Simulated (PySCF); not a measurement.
**Pb(CH3)I: how settings move a single point**

Aim: repeat the single point on relaxed Pb(CH3)I with altered settings, some of them bad on purpose. The structure is generated, not taken from experiment.

Method: BP86, Pb def2-SVP with ECP60, C def2-SVP, H def2-SVP, I def2-SVP with ECP28; scalar-relativistic core potentials, no spin–orbit coupling; program: PySCF 2.14.0.

3 further runs of the same task are left out: 2 for a known fault of the program, 1 that didn't finish.

## Step 1: Starting geometry

6 atoms, charge 0, spin multiplicity 1.

Bond lengths: Pb1–C2 2.330 Å, Pb1–I6 2.874 Å, C2–H3 1.109 Å, C2–H4 1.110 Å, C2–H5 1.110 Å. Angles: C2–Pb1–I6 94.9°, Pb1–C2–H3 111.0°, Pb1–C2–H4 109.0°, Pb1–C2–H5 109.0°, H3–C2–H4 109.8°, H3–C2–H5 109.8°, H4–C2–H5 108.1°.

Coordinates:

```xyz
6
CH3IPb
Pb    1.0475    0.0000   -0.9891
C     2.8615    0.0000    0.4737
H     3.8211    0.0000   -0.0832
H     2.8035    0.8984    1.1226
H     2.8035   -0.8984    1.1226
I    -0.9395    0.0000    1.0869
```

Formal oxidation states: Pb +2. An earlier session relaxed this geometry at BP86, Pb def2-SVP with ECP60, C def2-SVP, H def2-SVP, I def2-SVP with ECP28 (singlet, point group Cs).

The sound run used a (50, 194) grid (finer on f atoms), a threshold of 1e-8 and at most 55 cycles, and ended at -530.784244 Eh.

## Step 2: Altered run 1

Input file run.py (the lines that set the calculation):

```python
mol = gto.M(atom='''
Pb     1.04746     0.00000    -0.98914
C      2.86154     0.00000     0.47365
H      3.82108     0.00000    -0.08324
H      2.80350     0.89838     1.12261
H      2.80350    -0.89838     1.12261
I     -0.93955     0.00000     1.08693''',
    basis={'Pb': 'def2-SVP', 'C': 'def2-SVP', 'H': 'def2-SVP', 'I': 'def2-SVP'},
    ecp={'Pb': 'def2-SVP', 'I': 'def2-SVP'},
    charge=0, spin=0)
mf = dft.RKS(mol, xc='B88,P86')
mf.grids.atom_grid = (50, 194)
mf = mf.density_fit()  # fitting sets: Pb def2-universal-JKFIT, C def2-universal-JKFIT, H def2-universal-JKFIT, I def2-universal-JKFIT
mf.conv_tol = 1e-08; mf.max_cycle = 55
mf.kernel(dm0)  # dm0: smeared density
```

The run is started by

```sh
OMP_NUM_THREADS=2 python run.py
```

The program printed:

```text
init E= -530.721241947251
  HOMO = -0.213652516663942  LUMO = -0.125090073506701  gap/eV = 2.40991
cycle= 1 E= -530.776296807687  delta_E= -0.0551  |g|= 0.124  |ddm|= 0.509
  HOMO = -0.184077377144323  LUMO = -0.145748345558625  gap/eV = 1.04299
cycle= 2 E= -530.705134677375  delta_E= 0.0712  |g|= 0.411  |ddm|= 0.935
  HOMO = -0.201604213814766  LUMO = -0.133393591571746  gap/eV = 1.85611
cycle= 3 E= -530.783631578709  delta_E= -0.0785  |g|= 0.0426  |ddm|= 0.694
  HOMO = -0.203657120991048  LUMO = -0.13446647557217  gap/eV = 1.88277
cycle= 4 E= -530.784073416591  delta_E= -0.000442  |g|= 0.0205  |ddm|= 0.0771
  HOMO = -0.204000847208485  LUMO = -0.134193070505532  gap/eV = 1.89957
cycle= 5 E= -530.784239033885  delta_E= -0.000166  |g|= 0.00307  |ddm|= 0.0299
  HOMO = -0.203946796312795  LUMO = -0.133988428501596  gap/eV = 1.90366
cycle= 6 E= -530.784243615518  delta_E= -4.58e-06  |g|= 0.000715  |ddm|= 0.00531
  HOMO = -0.203986980496996  LUMO = -0.133984187111832  gap/eV = 1.90487
cycle= 7 E= -530.784243891255  delta_E= -2.76e-07  |g|= 0.000107  |ddm|= 0.0017
  HOMO = -0.203980060882586  LUMO = -0.133974062597375  gap/eV = 1.90496
cycle= 8 E= -530.784243895988  delta_E= -4.73e-09  |g|= 3.17e-05  |ddm|= 0.000233
  HOMO = -0.203984860352694  LUMO = -0.133980839067933  gap/eV = 1.90491
Extra cycle  E= -530.784243895712  delta_E= 2.76e-10  |g|= 3.9e-05  |ddm|= 0.000127
converged SCF energy = -530.784243895712
```

It took 3 s on 2 threads of Arm Neoverse V2, shared host.

Changed: the starting guess (smeared density). It converges in 8 cycles, at the sound run's energy within 0.001 eV, with a largest force component of 0.01 eV/Å. The result survives the change.

## Step 3: Altered run 2

Changes to run.py (the lines that set the calculation) since step 2:

```diff
@@ -11,5 +11,5 @@
 mf = dft.RKS(mol, xc='B88,P86')
-mf.grids.atom_grid = (50, 194)
+mf.grids.atom_grid = (10, 14)
 mf = mf.density_fit()  # fitting sets: Pb def2-universal-JKFIT, C def2-universal-JKFIT, H def2-universal-JKFIT, I def2-universal-JKFIT
 mf.conv_tol = 1e-08; mf.max_cycle = 55
-mf.kernel(dm0)  # dm0: smeared density
+mf.kernel(dm0)  # dm0: free metal ions and neutral atoms
```

The run is started by

```sh
OMP_NUM_THREADS=2 python run.py
```

The program printed:

```text
init E= -533.062925488431
  HOMO = -0.0837322957375282  LUMO = 0.0133060639216593  gap/eV = 2.64055
cycle= 1 E= -523.120705423636  delta_E= 9.94  |g|= 3.61  |ddm|= 6.56
  HOMO = -0.268303668067416  LUMO = -0.0901953722900721  gap/eV = 4.84657
cycle= 2 E= -440.443891931919  delta_E= 82.7  |g|= 7.73  |ddm|= 30.9
  HOMO = -0.3772172001856  LUMO = -0.211347121150615  gap/eV = 4.51355
cycle= 3 E= -528.569151975122  delta_E= -88.1  |g|=  1.8  |ddm|= 29.5
  HOMO = -0.117644519916009  LUMO = -0.112879527801409  gap/eV = 0.12966
cycle= 4 E= -528.778478756904  delta_E= -0.209  |g|= 1.33  |ddm|= 4.65
  HOMO = -0.197972567817525  LUMO = -0.0998151476204061  gap/eV = 2.67100
cycle= 5 E= -529.364923776729  delta_E= -0.586  |g|= 0.565  |ddm|= 2.26
  HOMO = -0.201014361083379  LUMO = -0.136591709317074  gap/eV = 1.75303
cycle= 6 E= -529.451578301353  delta_E= -0.0867  |g|= 0.198  |ddm|= 0.936
  HOMO = -0.20211637976805  LUMO = -0.129909647933317  gap/eV = 1.96485
cycle= 7 E= -529.464601601458  delta_E= -0.013  |g|= 0.0217  |ddm|= 0.281
  HOMO = -0.204330260404504  LUMO = -0.132054629326698  gap/eV = 1.96672
cycle= 8 E= -529.464744293714  delta_E= -0.000143  |g|= 0.00951  |ddm|= 0.0442
  HOMO = -0.204075154197584  LUMO = -0.13150015472271  gap/eV = 1.97487
cycle= 9 E= -529.464780172595  delta_E= -3.59e-05  |g|= 0.00193  |ddm|= 0.0165
  HOMO = -0.20414804596612  LUMO = -0.131589456116046  gap/eV = 1.97442
cycle= 10 E= -529.464781629443  delta_E= -1.46e-06  |g|= 0.000264  |ddm|= 0.00266
  HOMO = -0.204149487963337  LUMO = -0.131588833364178  gap/eV = 1.97448
cycle= 11 E= -529.464781652013  delta_E= -2.26e-08  |g|= 7.3e-05  |ddm|= 0.000421
  HOMO = -0.204152206486375  LUMO = -0.131593117880469  gap/eV = 1.97443
cycle= 12 E= -529.464781654534  delta_E= -2.52e-09  |g|= 1.06e-05  |ddm|= 0.000138
  HOMO = -0.204151605892998  LUMO = -0.131591453700699  gap/eV = 1.97446
Extra cycle  E= -529.464781654496  delta_E= 3.75e-11  |g|= 1.36e-05  |ddm|= 3.9e-05
converged SCF energy = -529.464781654496
```

Run time: 2.3 s. Hardware: 2 threads of Arm Neoverse V2, shared host.

Changed: the integration grid, to (10, 14). It converges in 12 cycles, +35.904 eV from the sound run, with a largest force component of 1.12 eV/Å. The setting is unsound, so these numbers aren't the compound's.

## Step 4: Altered run 3

Input file run.py (the lines that set the calculation):

```python
mol = gto.M(atom='''
Pb     0.98461     0.00000    -0.92979
C      2.68985     0.00000     0.44523
H      3.59181     0.00000    -0.07824
H      2.63529     0.84448     1.05526
H      2.63529    -0.84448     1.05526
I     -0.88318     0.00000     1.02172''',
    basis={'Pb': 'def2-SVP', 'C': 'def2-SVP', 'H': 'def2-SVP', 'I': 'def2-SVP'},
    ecp={'Pb': 'def2-SVP', 'I': 'def2-SVP'},
    charge=0, spin=0)
mf = dft.RKS(mol, xc='B88,P86')
mf.grids.atom_grid = (50, 194)
mf = mf.density_fit()  # fitting sets: Pb def2-universal-JKFIT, C def2-universal-JKFIT, H def2-universal-JKFIT, I def2-universal-JKFIT
mf.conv_tol = 1e-08; mf.max_cycle = 55
mf.kernel(dm0)  # dm0: free metal ions and neutral atoms
```

The run is started by

```sh
OMP_NUM_THREADS=2 python run.py
```

The program printed:

```text
init E= -534.693227512676
  HOMO = -0.0867943287713153  LUMO = 0.00374777392659631  gap/eV = 2.46378
cycle= 1 E= -524.795928278377  delta_E=  9.9  |g|= 3.49  |ddm|= 7.03
  HOMO = -0.207985714936756  LUMO = -0.0754809941708157  gap/eV = 3.60564
cycle= 2 E= -444.503231947745  delta_E= 80.3  |g|= 8.16  |ddm|= 32.3
  HOMO = -0.343722122416825  LUMO = -0.167387041031157  gap/eV = 4.79832
cycle= 3 E= -529.85642896387  delta_E= -85.4  |g|= 1.73  |ddm|= 30.1
  HOMO = -0.123698001965233  LUMO = -0.0893436455913079  gap/eV = 0.93483
cycle= 4 E= -530.485366969353  delta_E= -0.629  |g|= 0.933  |ddm|= 4.72
  HOMO = -0.20392769161762  LUMO = -0.10771271054865  gap/eV = 2.61814
cycle= 5 E= -530.659178573554  delta_E= -0.174  |g|= 0.611  |ddm|= 1.75
  HOMO = -0.201978191308331  LUMO = -0.127440408405898  gap/eV = 2.02828
cycle= 6 E= -530.765579711371  delta_E= -0.106  |g|= 0.0488  |ddm|= 0.787
  HOMO = -0.198302174466622  LUMO = -0.121092752468908  gap/eV = 2.10098
cycle= 7 E= -530.765903080065  delta_E= -0.000323  |g|= 0.0358  |ddm|= 0.127
  HOMO = -0.200084181105053  LUMO = -0.12403092467307  gap/eV = 2.06951
cycle= 8 E= -530.766400438229  delta_E= -0.000497  |g|= 0.00328  |ddm|= 0.0575
  HOMO = -0.200521532569256  LUMO = -0.124381469882017  gap/eV = 2.07188
cycle= 9 E= -530.76640416545  delta_E= -3.73e-06  |g|= 0.00111  |ddm|= 0.00723
  HOMO = -0.200571147798653  LUMO = -0.124430066888351  gap/eV = 2.07190
cycle= 10 E= -530.766404649091  delta_E= -4.84e-07  |g|= 0.000156  |ddm|= 0.00186
  HOMO = -0.200565792969588  LUMO = -0.124422424444347  gap/eV = 2.07197
cycle= 11 E= -530.766404657628  delta_E= -8.54e-09  |g|= 4.31e-05  |ddm|= 0.000348
  HOMO = -0.20056762626727  LUMO = -0.124425992830409  gap/eV = 2.07192
Extra cycle  E= -530.766404657357  delta_E= 2.71e-10  |g|= 5.06e-05  |ddm|= 0.00017
converged SCF energy = -530.766404657357
```

Run time: 3.5 s. Hardware: 2 threads of Arm Neoverse V2, shared host.

Changed: the scale of all coordinates (0.94). It converges in 11 cycles, +0.485 eV from the sound run, with a largest force component of 2.26 eV/Å. The setting is unsound, so these numbers aren't the compound's.

## Step 5: Altered run 4

Input file run.py (the lines that set the calculation):

```python
mol = gto.M(atom='''
Pb     1.04746     0.00000    -0.98914
C      2.86154     0.00000     0.47365
H      3.82108     0.00000    -0.08324
H      2.80350     0.89838     1.12261
H      2.80350    -0.89838     1.12261
I     -0.93955     0.00000     1.08693''',
    basis={'Pb': 'def2-SVP', 'C': 'def2-SVP', 'H': 'def2-SVP', 'I': 'def2-SVP'},
    ecp={'Pb': 'def2-SVP', 'I': 'def2-SVP'},
    charge=0, spin=0)
mf = dft.RKS(mol, xc='B88,P86')
mf.grids.atom_grid = (40, 110)
mf = mf.density_fit()  # fitting sets: Pb def2-universal-JKFIT, C def2-universal-JKFIT, H def2-universal-JKFIT, I def2-universal-JKFIT
mf.conv_tol = 1e-08; mf.max_cycle = 55
mf.kernel(dm0)  # dm0: free metal ions and neutral atoms
```

The run is started by

```sh
OMP_NUM_THREADS=2 python run.py
```

The program printed:

```text
init E= -534.506657704194
  HOMO = -0.106060162016588  LUMO = 0.000640815924795035  gap/eV = 2.90348
cycle= 1 E= -524.43128454951  delta_E= 10.1  |g|= 3.46  |ddm|= 6.49
  HOMO = -0.2198261537813  LUMO = -0.0527172884622313  gap/eV = 4.54726
cycle= 2 E= -441.802907633911  delta_E= 82.6  |g|= 7.46  |ddm|= 31.9
  HOMO = -0.376350065459484  LUMO = -0.185517777576601  gap/eV = 5.19281
cycle= 3 E= -529.937681689713  delta_E= -88.1  |g|= 1.72  |ddm|= 29.9
  HOMO = -0.115604265949366  LUMO = -0.1069565545699  gap/eV = 0.23532
cycle= 4 E= -529.888458180101  delta_E= 0.0492  |g|= 1.47  |ddm|= 4.69
  HOMO = -0.201256095127318  LUMO = -0.0912767273364299  gap/eV = 2.99269
cycle= 5 E= -530.696127743065  delta_E= -0.808  |g|= 0.508  |ddm|= 2.53
  HOMO = -0.199846609640332  LUMO = -0.139971246758826  gap/eV = 1.62929
cycle= 6 E= -530.761901965028  delta_E= -0.0658  |g|= 0.246  |ddm|= 1.01
  HOMO = -0.200568786313113  LUMO = -0.13350558616094  gap/eV = 1.82488
cycle= 7 E= -530.781307859458  delta_E= -0.0194  |g|= 0.045  |ddm|= 0.355
  HOMO = -0.203359044562484  LUMO = -0.133645183901406  gap/eV = 1.89701
cycle= 8 E= -530.782342455118  delta_E= -0.00103  |g|= 0.00864  |ddm|= 0.094
  HOMO = -0.204011488252551  LUMO = -0.13418737736839  gap/eV = 1.90001
cycle= 9 E= -530.782362635259  delta_E= -2.02e-05  |g|= 0.00274  |ddm|= 0.0132
  HOMO = -0.204013494592528  LUMO = -0.13399225682417  gap/eV = 1.90537
cycle= 10 E= -530.782365255556  delta_E= -2.62e-06  |g|= 0.00107  |ddm|= 0.0057
  HOMO = -0.204016272973341  LUMO = -0.134016923369666  gap/eV = 1.90478
cycle= 11 E= -530.782365785277  delta_E= -5.3e-07  |g|= 0.000275  |ddm|= 0.00157
  HOMO = -0.20401505434676  LUMO = -0.134031135456867  gap/eV = 1.90436
cycle= 12 E= -530.782365827805  delta_E= -4.25e-08  |g|= 1.9e-05  |ddm|= 0.000578
  HOMO = -0.204015346807266  LUMO = -0.134032493615408  gap/eV = 1.90433
cycle= 13 E= -530.782365827911  delta_E= -1.06e-10  |g|= 7.58e-06  |ddm|= 3.99e-05
  HOMO = -0.204015894799596  LUMO = -0.13403126500703  gap/eV = 1.90438
Extra cycle  E= -530.782365827803  delta_E= 1.08e-10  |g|= 1.63e-05  |ddm|= 4.55e-05
converged SCF energy = -530.782365827803
```

It took 3.1 s on 2 threads of Arm Neoverse V2, shared host.

Changed: the integration grid, to (40, 110). It converges in 13 cycles, +0.051 eV from the sound run, with a largest force component of 0.04 eV/Å. The setting is unsound, so these numbers aren't the compound's.

## Step 6: Results

| run | changed | ending | energy change (eV) | cycles | time | usable |
| --- | --- | --- | --- | --- | --- | --- |
| 1 | the starting guess | converged | 0.000 | 8 | 3 s | yes |
| 2 | the integration grid | converged | +35.904 | 12 | 2.3 s | no |
| 3 | the scale of all coordinates | converged | +0.485 | 11 | 3.5 s | no |
| 4 | the integration grid | converged | +0.051 | 13 | 3.1 s | no |

1 of 4 altered runs gives a usable result. 3 ended normally with numbers unfit to quote.
